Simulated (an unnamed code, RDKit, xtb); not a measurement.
# C4H9B2F: which of the isomers drawn lies lowest?

Which of a sample of isomers of C4H9B2F is the most stable in the gas at 298.15 K, and what are its properties? The sample is small against all isomers, and the most stable one of this formula need not be in it.

Plan: many cheap relaxations first (GFN2-xTB), then density-functional screening, relaxation at B3LYP/def2-SVP, vibrations (at GFN2-xTB) and a final energy. The numbers are computed, not measured.

### 1 Candidates

Isomers were taken from a list of plausible structures; this is a sample, not all of them. That gives 4 candidates.

```
label                     SMILES     spin
 c037           B[C@H](BF)C(=C)C  singlet
 c133                 BCBC/C=C\F  singlet
 c546  BC[C@@H]1[C@H](B)[C@@H]1F  singlet
 c736                 C=C(C)BCBF  singlet
```

Candidates are built by distance geometry, with a force field where one applies, in up to four conformers (letters a to d).

### 2 First filter: tight binding

All 15 starts are relaxed the same way. One of them, c037a (taken from a list of plausible isomers, embedded by distance geometry and UFF), in full:

The input, start.xyz:

```xyz
16
c037a
C      0.061662    -0.222045    -0.087033
C      1.602927    -0.343709    -0.117370
C      2.303339     0.742115     0.147219
C      2.279729    -1.659951    -0.437452
B     -0.545826    -1.156383     1.118222
B     -0.643757    -0.564165    -1.449963
F     -0.576227     0.431445    -2.498748
H     -0.405634    -0.817193     2.211886
H     -0.577031    -2.350600     0.915502
H     -0.262531     0.783043     0.199224
H     -0.687492    -1.680567    -1.783674
H      3.428718     0.699429     0.075243
H      1.898507     1.684591     0.332691
H      1.516422    -2.435492    -0.574073
H      2.930718    -1.943471     0.411149
H      2.869887    -1.531415    -1.294031
```

Started as:

```bash
$ xtb start.xyz --gfn 2 --opt
```

Output, cut to the lines that bear on the results:

```text
* xtb version 6.7.1
[...]
          :  # basis functions                  37          :
[...]
          :  # electrons                        38          :
[...]
          :  Hamiltonian                  GFN2-xTB          :
[...]
          :  net charge                          0          :
          :  unpaired electrons                  0          :
[...]
   *** convergence criteria satisfied after 13 iterations ***
[...]
   *** GEOMETRY OPTIMIZATION CONVERGED AFTER 48 ITERATIONS ***
[...]
   *** convergence criteria satisfied after 3 iterations ***
[...]
         ::                     SUMMARY                     ::
         :::::::::::::::::::::::::::::::::::::::::::::::::::::
         :: total energy             -20.359309089122 Eh    ::
         :: gradient norm              0.000642075966 Eh/a0 ::
         :: HOMO-LUMO gap              2.913678828963 eV    ::
         ::.................................................::
         :: SCC energy               -20.622228699140 Eh    ::
         :: -> isotropic ES            0.054499789041 Eh    ::
         :: -> anisotropic ES          0.005383365826 Eh    ::
         :: -> anisotropic XC          0.004945689225 Eh    ::
         :: -> dispersion             -0.009841313769 Eh    ::
         :: repulsion energy           0.262919610019 Eh    ::
         :: add. restraining           0.000000000000 Eh    ::
         :: total charge              -0.000000000000 e     ::
         :::::::::::::::::::::::::::::::::::::::::::::::::::::
[...]
        19        2.0000           -0.3777607             -10.2794 (HOMO)
        20                         -0.2706850              -7.3657 (LUMO)
[...]
     #   Z          covCN         q      C6AA      α(0)
     1   6          3.707    -0.172    24.015     7.005
     2   6          2.937     0.016    27.649     8.624
     3   6          2.846    -0.119    31.016     9.127
     4   6          3.759    -0.120    22.858     6.816
     5   5          2.790     0.248    17.620     7.017
     6   5          2.569     0.380    16.718     6.985
     7   9          0.722    -0.260    11.880     4.070
     8   1          0.940    -0.084     5.012     3.500
     9   1          0.940    -0.084     5.038     3.509
    10   1          0.924     0.077     2.006     2.215
    11   1          0.938    -0.078     4.858     3.446
    12   1          0.926     0.031     2.566     2.505
    13   1          0.926     0.023     2.687     2.563
    14   1          0.925     0.046     2.364     2.405
[...]
     #   Z sym  total        # sym  WBO       # sym  WBO       # sym  WBO
 ---------------------------------------------------------------------------
     1   6      3.982 --     2      1.008     5      1.003     6      0.982
                            10      0.908
     2   6      3.987 --     3      1.911     4      1.025     1      1.008
     3   6      3.984 --     2      1.911    13      0.976    12      0.974
     4   6      3.996 --     2      1.025    15      0.983    14      0.977
                            16      0.968
     5   5      3.186 --     1      1.003     8      0.982     9      0.980
                             6      0.121
     6   5      3.249 --     7      1.118     1      0.982    11      0.959
                             5      0.121
     7   9      1.186 --     6      1.118
     8   1      0.993 --     5      0.982
     9   1      0.993 --     5      0.980
[...]
molecular dipole:
                 x           y           z       tot (Debye)
 q only:        0.342      -0.270       0.123
   full:        0.307      -0.141       0.050       0.867
molecular quadrupole (traceless):
[...]
          | TOTAL ENERGY              -20.359309089122 Eh   |
          | GRADIENT NORM               0.000642075966 Eh/α |
          | HOMO-LUMO GAP               2.913678828963 eV   |
           -------------------------------------------------
[...]
```

### 3 The minima found

15 of the 15 relaxations converged; 4 ended on a minimum already found. 11 distinct structures remain:

```csv
label,start,SMILES after,spin,energy (kcal/mol)
c037a,drawn,B[C@H](BF)C(=C)C,singlet,0.0
c037b,drawn,B[C@H](BF)C(=C)C,singlet,0.3
c037d,drawn,B[C@H](BF)C(=C)C,singlet,0.4
c037c,drawn,B[C@H](BF)C(=C)C,singlet,0.5
c736a,drawn,C=C(C)BCBF,singlet,1.8
c736c,drawn,C=C(C)BCBF,singlet,2.1
c546b,drawn,BC[C@@H]1[C@H](B)[C@@H]1F,singlet,34.4
c546c,drawn,BC[C@@H]1[C@H](B)[C@@H]1F,singlet,34.5
c133d,drawn,BCBC/C=C\F,singlet,38.8
c133a,drawn,BCBC/C=C\F,singlet,38.9
c133c,drawn,BCBC/C=C\F,singlet,39.4
```

### 4 Single points on the low minima

A choice of the minima (the low ones first, few conformers of a pattern, up to a cap) and the lowest that fell apart get a single point at r2SCAN-D4/def2-SVP on the tight-binding geometry, and one at HF/STO-3G for comparison. The lowest singlets are also tried as triplets at the same geometry (label ending in t). Within 30 kcal/mol but not screened, among others: c037d, c037c. The first, c037a:

The input, input.yaml:

```yaml
crystal:
  periodic: [false, false, false]
  atoms:
    - symbol: C
      position_ang: [0.221271, -0.201631, -0.105174]
    - symbol: C
      position_ang: [1.716822, -0.364440, -0.078817]
    - symbol: C
      position_ang: [2.500340, 0.629344, 0.312755]
    - symbol: C
      position_ang: [2.277962, -1.685665, -0.508688]
    - symbol: B
      position_ang: [-0.539182, -1.014596, 1.010486]
    - symbol: B
      position_ang: [-0.489405, -0.597499, -1.459680]
    - symbol: F
      position_ang: [-1.672128, -0.077951, -1.720387]
    - symbol: H
      position_ang: [-1.621524, -0.695184, 1.312697]
    - symbol: H
      position_ang: [-0.035567, -1.929505, 1.534059]
    - symbol: H
      position_ang: [-0.031489, 0.852494, 0.059698]
    - symbol: H
      position_ang: [-0.067394, -1.334228, -2.269269]
    - symbol: H
      position_ang: [3.571688, 0.527296, 0.349379]
    - symbol: H
      position_ang: [2.107775, 1.586300, 0.614019]
    - symbol: H
      position_ang: [1.650537, -2.502519, -0.160620]
    - symbol: H
      position_ang: [3.286046, -1.819413, -0.125571]
    - symbol: H
      position_ang: [2.317658, -1.737173, -1.596097]
basis:
  gaussian:
    orbitals: def2-SVP
hamiltonian:
  xc: r2scan
  dispersion: d4
scf:
  lower_state_search: off
```

Started as:

```bash
$ dft run input.yaml --threads 4 --pin off --max-ram 7830MiB --events-out events.jsonl --progress --plain --runs-dir runs
```

Output, cut to the lines that bear on the results:

```text
Warning: RAYON_NUM_THREADS=4 ignored (pool sized by the plan → 4); use --threads N
Functional definition: r2SCAN
  name "r2SCAN"
[...]
1610 factors; their error is unknown
[...]
mean field -8353.32055069 eV, -306.9788681537 hartree, gradient 5.7e-6 eV, S^2 0.000000; 0 other end points of the search recorded, 0 dependent functions left out
reference -8353.32056250 eV, -306.9788685877 hartree; 26, 26 occupied and 117, 117 virtual orbitals, 1610 factors
Total energy: -8353.41451657 eV, -306.9823213362 hartree
Checks for a lower state left out: stability, starts, cluster_reference, orbital_swaps, neighbouring_geometries, increment
```

Run time: 1.6 s. Hardware: 4 threads of Arm Neoverse V1, shared host; peak memory 0.19 GiB.

Relative energies in kcal/mol, each column from its lowest structure that stays in one piece:

```csv
label,SMILES,spin,GFN2-xTB,HF/STO-3G,r2SCAN-D4/def2-SVP
c736a,C=C(C)BCBF,singlet,1.8,0.0,0.0
c736c,C=C(C)BCBF,singlet,2.1,0.1,0.4
c037a,B[C@H](BF)C(=C)C,singlet,0.0,14.9,16.8
c037b,B[C@H](BF)C(=C)C,singlet,0.3,15.4,17.9
c736at,C=C(C)BCBF,triplet,–,–,75.2
c037at,B[C@H](BF)C(=C)C,triplet,–,–,96.2
```

Measured from c736a, GFN2-xTB misplaces c037b by 19 kcal/mol against r2SCAN-D4/def2-SVP, so minima dropped on its energies alone could hide the lowest isomer.

### 5 Third filter: density-functional geometries

3 candidates are relaxed at B3LYP/def2-SVP (chosen among the lowest in one piece, one conformer a pattern, with other spins of them). The first, c736a:

The input, input.yaml:

```yaml
crystal:
  periodic: [false, false, false]
  atoms:
    - {symbol: C, position_ang: [-2.597301, -1.855584, -1.322679]}
    - {symbol: C, position_ang: [-1.567434, -1.224108, -0.747583]}
    - {symbol: C, position_ang: [-1.830587, -0.277919, 0.392394]}
    - {symbol: C, position_ang: [1.132601, -0.796604, -0.549485]}
    - {symbol: B, position_ang: [-0.117373, -1.461352, -1.254353]}
    - {symbol: B, position_ang: [1.411346, 0.570261, -1.269225]}
    - {symbol: F, position_ang: [0.777299, 1.655494, -0.862393]}
    - {symbol: H, position_ang: [-2.453599, -2.541724, -2.140568]}
    - {symbol: H, position_ang: [-3.619108, -1.713782, -1.000043]}
    - {symbol: H, position_ang: [-2.897147, -0.146484, 0.563723]}
    - {symbol: H, position_ang: [-1.379899, -0.660989, 1.307544]}
    - {symbol: H, position_ang: [-1.385764, 0.692875, 0.184672]}
    - {symbol: H, position_ang: [0.054905, -2.134969, -2.198057]}
    - {symbol: H, position_ang: [2.000161, -1.447013, -0.642124]}
    - {symbol: H, position_ang: [0.925918, -0.614962, 0.504104]}
    - {symbol: H, position_ang: [2.139578, 0.716963, -2.180057]}
basis:
  gaussian: {orbitals: def2-SVP}
hamiltonian: {xc: {name: B3LYP}}
scf: {lower_state_search: off}
relax: {f_tol: 0.006}
```

Started as:

```bash
$ dft run input.yaml --threads 4 --pin off --max-ram 7830MiB --events-out events.jsonl --progress --plain --runs-dir runs
```

Output, cut to the lines that bear on the results:

```text
Warning: RAYON_NUM_THREADS=4 ignored (pool sized by the plan → 4); use --threads N
[...]
Functional definition: B3LYP
  name "B3LYP"
[...]
1628 factors; integrals over basis functions are off by at most 3.7e-4 eV
[...]
mean field -8359.38616234 eV, -307.2017752707 hartree, gradient 1.5e-6 eV, S^2 0.000000; 0 other end points of the search recorded, 0 dependent functions left out
[...]
reference -8359.38643882 eV, -307.2017854310 hartree; 26, 26 occupied and 117, 117 virtual orbitals, 1628 factors
relax step   1: F+E_penalty+E_count = -8359.38616234 eV  Δ(F+E_penalty+E_count) = +0.000e0 eV  max|allowed force component| = 7.818e-1 eV/Å  Δτ_max = 0.0000 Å  (16 SCF iters, accepted)
[...]
relax step   5: F+E_penalty+E_count = -8359.48573729 eV  Δ(F+E_penalty+E_count) = -1.139e-3 eV  max|allowed force component| = 4.480e-2 eV/Å  Δτ_max = 0.0381 Å  (22 SCF iters, accepted)
[...]
Atom 7 at    -2.339271    -2.461425    -2.258094 Å, force    -0.000652    -0.000811    -0.001119 eV/Å
Atom 8 at    -3.633556    -1.770319    -1.109718 Å, force    -0.000793    -0.000354     0.000616 eV/Å
Atom 9 at    -3.008403    -0.290090     0.694220 Å, force    -0.000140     0.000137     0.000052 eV/Å
Atom 10 at    -1.439391    -0.734794     1.411952 Å, force     0.000752     0.000275     0.000586 eV/Å
Atom 11 at    -1.549459     0.683167     0.368416 Å, force     0.000238     0.000735    -0.000314 eV/Å
Atom 12 at     0.036951    -2.066129    -2.191123 Å, force     0.000206    -0.000609    -0.001032 eV/Å
Atom 13 at     1.959245    -1.429133    -0.589530 Å, force     0.001822    -0.000542    -0.000109 eV/Å
Atom 14 at     0.923822    -0.421341     0.522686 Å, force    -0.000752    -0.000179    -0.000136 eV/Å
Atom 15 at     2.147479     0.480591    -2.396365 Å, force     0.000677    -0.000474     0.000784 eV/Å
Dipole moment:    -0.115178    -0.189451     0.136815 e Å
Checks for a lower state left out: stability, starts, cluster_reference, orbital_swaps, neighbouring_geometries, increment
```

Wall time 40 s (4 threads of Arm Neoverse V1, shared host); peak memory 0.36 GiB.

Energy change by step (eV): 0.0000, -0.0886, -0.0870, -0.0984, -0.0996, -0.1003, -0.1014, -0.1019, -0.1023, -0.1024, -0.1026, -0.1027, -0.1028, -0.1028, -0.1028, -0.1028, -0.1028, -0.1028, -0.1029.

After the run. Bond lengths: C1–C2 1.352 Å, C2–C3 1.513 Å, C2–B5 1.558 Å, C4–B5 1.574 Å, C4–B6 1.561 Å, B6–F7 1.332 Å, C1–H8 1.094 Å, C1–H9 1.098 Å, C3–H10 1.101 Å, C3–H11 1.104 Å, C3–H12 1.103 Å, B5–H13 1.211 Å, C4–H14 1.105 Å, C4–H15 1.102 Å, B6–H16 1.210 Å. Some angles: C1–C2–C3 121.0°, C1–C2–B5 117.3°, C3–C2–B5 121.7°, C2–B5–C4 123.8°, B5–C4–B6 107.8°, C4–B6–F7 119.6°, C2–C1–H8 121.1°, C2–C1–H9 122.5°, C2–C3–H10 112.4°, C2–C3–H11 111.1°.

### 6 The relaxed candidates

```csv
label,spin,r2SCAN-D4/def2-SVP (kcal/mol),"B3LYP/def2-SVP, relaxed (kcal/mol)",time
c736a,singlet,0.0,0.0,40 s
c037a,singlet,16.8,16.3,2.1 min
c736at,triplet,75.2,55.5,93 s
```

c736a: Bond lengths: C1–C2 1.352 Å, C2–C3 1.513 Å, C2–B5 1.558 Å, C4–B5 1.574 Å, C4–B6 1.561 Å, B6–F7 1.332 Å, C1–H8 1.094 Å, C1–H9 1.098 Å, C3–H10 1.101 Å, C3–H11 1.104 Å, C3–H12 1.103 Å, B5–H13 1.211 Å, C4–H14 1.105 Å, C4–H15 1.102 Å, B6–H16 1.210 Å. Some angles: C1–C2–C3 121.0°, C1–C2–B5 117.3°, C3–C2–B5 121.7°, C2–B5–C4 123.8°, B5–C4–B6 107.8°, C4–B6–F7 119.6°, C2–C1–H8 121.1°, C2–C1–H9 122.5°, C2–C3–H10 112.4°, C2–C3–H11 111.1°.

c037a: Bond lengths: C1–C2 1.529 Å, C2–C3 1.347 Å, C2–C4 1.504 Å, C1–B5 1.541 Å, C1–B6 1.592 Å, B6–F7 1.329 Å, B5–H8 1.208 Å, B5–H9 1.206 Å, C1–H10 1.101 Å, B6–H11 1.207 Å, C3–H12 1.094 Å, C3–H13 1.094 Å, C4–H14 1.103 Å, C4–H15 1.099 Å, C4–H16 1.102 Å. Some angles: C1–C2–C3 119.6°, C1–C2–C4 118.6°, C3–C2–C4 121.7°, C2–C1–B5 122.9°, C2–C1–B6 95.2°, B5–C1–B6 105.5°, C1–B6–F7 119.3°, C2–C1–H10 111.2°, B5–C1–H10 113.4°, B6–C1–H10 105.0°.

c736at: Bond lengths: C1–C2 1.463 Å, C2–C3 1.504 Å, C2–B5 1.545 Å, C4–B5 1.583 Å, C4–B6 1.559 Å, B6–F7 1.334 Å, C1–H8 1.097 Å, C1–H9 1.097 Å, C3–H10 1.106 Å, C3–H11 1.108 Å, C3–H12 1.099 Å, B5–H13 1.211 Å, C4–H14 1.105 Å, C4–H15 1.102 Å, B6–H16 1.210 Å. Some angles: C1–C2–C3 116.7°, C1–C2–B5 119.6°, C3–C2–B5 123.7°, C2–B5–C4 123.7°, B5–C4–B6 106.9°, C4–B6–F7 119.7°, C2–C1–H8 121.5°, C2–C1–H9 121.1°, C2–C3–H10 110.6°, C2–C3–H11 110.4°.

### 7 Harmonic analysis of the finalists

The lowest few in one piece go on as finalists. In this search the thermal terms come from GFN2-xTB at its own nearest minimum. The first, c736a:

The input, start.xyz:

```xyz
16
c736a
C     -2.573947    -1.841833    -1.387375
C     -1.598965    -1.204597    -0.700820
C     -1.925605    -0.345644     0.500563
C      1.115305    -0.719124    -0.520633
B     -0.135093    -1.390523    -1.200974
B      1.508768     0.530299    -1.370237
F      1.105715     1.741000    -0.987097
H     -2.339271    -2.461425    -2.258094
H     -3.633556    -1.770319    -1.109718
H     -3.008403    -0.290090     0.694220
H     -1.439391    -0.734794     1.411952
H     -1.549459     0.683167     0.368416
H      0.036951    -2.066129    -2.191123
H      1.959245    -1.429133    -0.589530
H      0.923822    -0.421341     0.522686
H      2.147479     0.480591    -2.396365
```

Started as:

```bash
$ xtb start.xyz --gfn 2 --ohess tight
```

Output, cut to the lines that bear on the results:

```text
* xtb version 6.7.1
[...]
          :  # basis functions                  37          :
[...]
          :  # electrons                        38          :
[...]
          :  Hamiltonian                  GFN2-xTB          :
[...]
          :  net charge                          0          :
          :  unpaired electrons                  0          :
[...]
   *** convergence criteria satisfied after 13 iterations ***
[...]
   *** GEOMETRY OPTIMIZATION CONVERGED AFTER 15 ITERATIONS ***
[...]
   *** convergence criteria satisfied after 3 iterations ***
[...]
         ::                     SUMMARY                     ::
         :::::::::::::::::::::::::::::::::::::::::::::::::::::
         :: total energy             -20.356450948797 Eh    ::
         :: gradient norm              0.000247604994 Eh/a0 ::
         :: HOMO-LUMO gap              3.427013951400 eV    ::
         ::.................................................::
         :: SCC energy               -20.617722031179 Eh    ::
         :: -> isotropic ES            0.054504763155 Eh    ::
         :: -> anisotropic ES          0.004751457801 Eh    ::
         :: -> anisotropic XC          0.006092085768 Eh    ::
         :: -> dispersion             -0.009235872533 Eh    ::
         :: repulsion energy           0.261271082381 Eh    ::
         :: add. restraining           0.000000000000 Eh    ::
         :: total charge              -0.000000000000 e     ::
         :::::::::::::::::::::::::::::::::::::::::::::::::::::
[...]
        19        2.0000           -0.3992146             -10.8632 (HOMO)
        20                         -0.2732743              -7.4362 (LUMO)
[...]
molecular dipole:
                 x           y           z       tot (Debye)
 q only:        0.067      -0.492       0.132
   full:       -0.008      -0.376       0.265       1.168
molecular quadrupole (traceless):
[...]
          | TOTAL ENERGY              -20.356450948799 Eh   |
          | TOTAL ENTHALPY            -20.222913619483 Eh   |
          | TOTAL FREE ENERGY         -20.266729148073 Eh   |
          | GRADIENT NORM               0.000247489669 Eh/α |
[...]
```

Hardware: 4 threads of Arm Neoverse V1, shared host.

### 8 Zero-point energy and free-energy terms

As xtb prints them, at 298.15 K, with its own treatment of low modes:

```csv
label,SMILES,spin,lowest mode (cm⁻¹),zero-point (kcal/mol),G − E (kcal/mol)
c736a,C=C(C)BCBF,singlet,41,77.5,56.3
c037a,B[C@H](BF)C(=C)C,singlet,58,76.3,55.2
c736at,[CH2][C]([CH3])[BH][CH2][BH][F] ‡,triplet,46,74.6,52.8
```

‡ marks the bonded skeleton alone, with all bonds drawn single: no Lewis structure was assigned that passes a check against the bond lengths.

### 9 The final energy

Single points at CCSD(T)/def2-SVP + MP2/def2-TZVPP - MP2/def2-SVP on the refined geometries decide the order.

c736a, CCSD(T)/def2-SVP:

The input, input.yaml:

```yaml
crystal:
  periodic: [false, false, false]
  atoms:
    - {symbol: C, position_ang: [-2.573947, -1.841833, -1.387375]}
    - {symbol: C, position_ang: [-1.598965, -1.204597, -0.700820]}
    - {symbol: C, position_ang: [-1.925605, -0.345644, 0.500563]}
    - {symbol: C, position_ang: [1.115305, -0.719124, -0.520633]}
    - {symbol: B, position_ang: [-0.135093, -1.390523, -1.200974]}
    - {symbol: B, position_ang: [1.508768, 0.530299, -1.370237]}
    - {symbol: F, position_ang: [1.105715, 1.741000, -0.987097]}
    - {symbol: H, position_ang: [-2.339271, -2.461425, -2.258094]}
    - {symbol: H, position_ang: [-3.633556, -1.770319, -1.109718]}
    - {symbol: H, position_ang: [-3.008403, -0.290090, 0.694220]}
    - {symbol: H, position_ang: [-1.439391, -0.734794, 1.411952]}
    - {symbol: H, position_ang: [-1.549459, 0.683167, 0.368416]}
    - {symbol: H, position_ang: [0.036951, -2.066129, -2.191123]}
    - {symbol: H, position_ang: [1.959245, -1.429133, -0.589530]}
    - {symbol: H, position_ang: [0.923822, -0.421341, 0.522686]}
    - {symbol: H, position_ang: [2.147479, 0.480591, -2.396365]}
basis:
  gaussian:
    orbitals: def2-SVP
total_charge: 0
correlation:
  method: ccsd_t
  frozen_orbitals: {F: 1, C: 1, B: 1, H: 0}
```

Started as:

```bash
$ dft run input.yaml --threads 4 --pin off --max-ram 7830MiB --events-out events.jsonl --progress --plain --runs-dir runs
```

Output, cut to the lines that bear on the results:

```text
Warning: RAYON_NUM_THREADS=4 ignored (pool sized by the plan → 4); use --threads N
Functional definition: HF
  name "HF"
[...]
1468 factors; integrals over basis functions are off by at most 1.5e-3 eV
[...]
mean field -8308.59298052 eV, -305.3351602675 hartree, gradient 2.1e-6 eV, S^2 0.000000; 0 other end points of the search recorded, 0 dependent functions left out; unrestricted orbitals would lower it
7 core orbitals not correlated: weight in the atoms' cores, before any rotation towards them, 1.000 or more for the frozen orbitals, at most 0.000 for the correlated occupied ones
reference -8308.59298052 eV, -305.3351602675 hartree; 19, 19 occupied and 117, 117 virtual orbitals, 1468 factors
second order -24.41751959 eV of doubles, -0.00000000 eV of singles
cycle   1  -25.52098577 eV  change    -1.1e0 eV  update   1.1e-1
[...]
cycle   9  -26.33429184 eV  change   -1.6e-5 eV  update   4.6e-5
perturbative correction -0.81720801 eV, -0.0300318406 hartree
Total energy: -8335.74448037 eV, -306.3329594832 hartree
```

Wall time 27 s (4 threads of Arm Neoverse V1, shared host); peak memory 1.3 GiB.

(Part 1 of 2 ends here.)
